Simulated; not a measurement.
This script for the interaction energy of a dimer with the counterpoise correction of CH5B, SMILES BC with the Python package of the program (0.2.0) holds a mistake.

The script, `run_dimer.py`:
```python
"""Interaction energy of two CH5B molecules, with the counterpoise correction."""

import dft

FIRST = [
    ("B", (-0.2201, -0.9003, 0.0519)),
    ("C", (0.1732, 0.6622, -0.0269)),
    ("H", (0.3978, -1.6517, 0.5458)),
    ("H", (-1.2246, -1.183, -0.4325)),
    ("H", (0.3139, 1.0486, 0.9859)),
    ("H", (1.1346, 0.7616, -0.5813)),
    ("H", (-0.5745, 1.2624, -0.543)),
]
SECOND = [
    ("B", (0.4162, -4.0075, -1.2528)),
    ("C", (0.7428, -5.5464, -0.8959)),
    ("H", (-0.5848, -3.645, -1.4914)),
    ("H", (1.3147, -3.2898, -1.218)),
    ("H", (0.1314, -5.855, -0.0439)),
    ("H", (0.4765, -6.1812, -1.7721)),
    ("H", (1.794, -5.7151, -0.6674)),
]

def energy(atoms, ghosts=()):
    molecule = dft.Crystal.molecule()
    for symbol, xyz in atoms:
        molecule = molecule.atom(symbol, xyz)
    calc = molecule.calculation().functional("b3lyp")
    deck = calc.input()
    if ghosts:
        deck = deck.set(dft.key.basis.gaussian.ghost_atoms, [{"symbol": s, "position_ang": list(xyz)} for s, xyz in ghosts])
    return dft.Session.from_dict(deck).plan().execute().report["free_energy_ev"]


def main() -> None:
    # ghost atoms carry the functions of the partner
    both = energy(FIRST + SECOND)
    alone = energy(FIRST) + energy(SECOND)
    ghosted = energy(FIRST, SECOND) + energy(SECOND, FIRST)
    print(f"dimer {both:.6f} eV")
    print(f"interaction, uncorrected   {23.060548 * (both - alone):8.3f} kcal/mol")
    print(f"interaction, counterpoise  {23.060548 * (both - ghosted):8.3f} kcal/mol")
    print(f"basis-set superposition    {23.060548 * (alone - ghosted):8.3f} kcal/mol")


if __name__ == "__main__":
    main()
```

```console
$ python run_dimer.py
Traceback (most recent call last):
  File "run_dimer.py", line 47, in <module>
    main()
    ~~~~^^
  File "run_dimer.py", line 37, in main
    both = energy(FIRST + SECOND)
  File "run_dimer.py", line 32, in energy
    return dft.Session.from_dict(deck).plan().execute().report["free_energy_ev"]
           ~~~~~~~~~~~~~~~~~~~~~~~~^^^^^^
dft.RefusalError: crystal.periodic: [false, false, false] — plane waves serve no molecule in free space; run it in a periodic box (the manual's SCF settings, § Molecules in a box). Leave crystal.periodic out and type crystal.lattice, kpoints, scf.occupations.method, an open shell's moments and, for an ion, output.charged_corrections. Or set basis.gaussian
```

Why does it end like this?

The fault: no basis is stated. The correction:

```diff
--- before
+++ after
@@ -27,3 +27,7 @@
         molecule = molecule.atom(symbol, xyz)
-    calc = molecule.calculation().functional("b3lyp")
+    calc = (
+        molecule.calculation()
+        .basis(gaussian="cc-pVDZ")  # atom-centred Gaussian functions
+        .functional("b3lyp")
+    )
     deck = calc.input()
```

With that change:

```console
$ python run_dimer.py
dimer -3588.302397 eV
interaction, uncorrected      0.443 kcal/mol
interaction, counterpoise     0.595 kcal/mol
basis-set superposition       0.153 kcal/mol
```

What to keep in mind:
- Total energies depend on the basis set; only differences at equal settings carry meaning.
- The dimer is a generated trial pose of unrelaxed monomers, not a minimum, so the figure is no binding energy, and the basis set is small.
- b3lyp holds the VWN-RPA fit, as in Gaussian; the form of ORCA and Turbomole is b3lyp5.
- This level lacks the dispersion part of the attraction (electrostatics and induction are there), which can decide the sign where the interaction is weak.
- Finished in 8.7 s on 1 thread of Arm Neoverse V2, with other jobs on the host, peak memory 0.22 GiB.
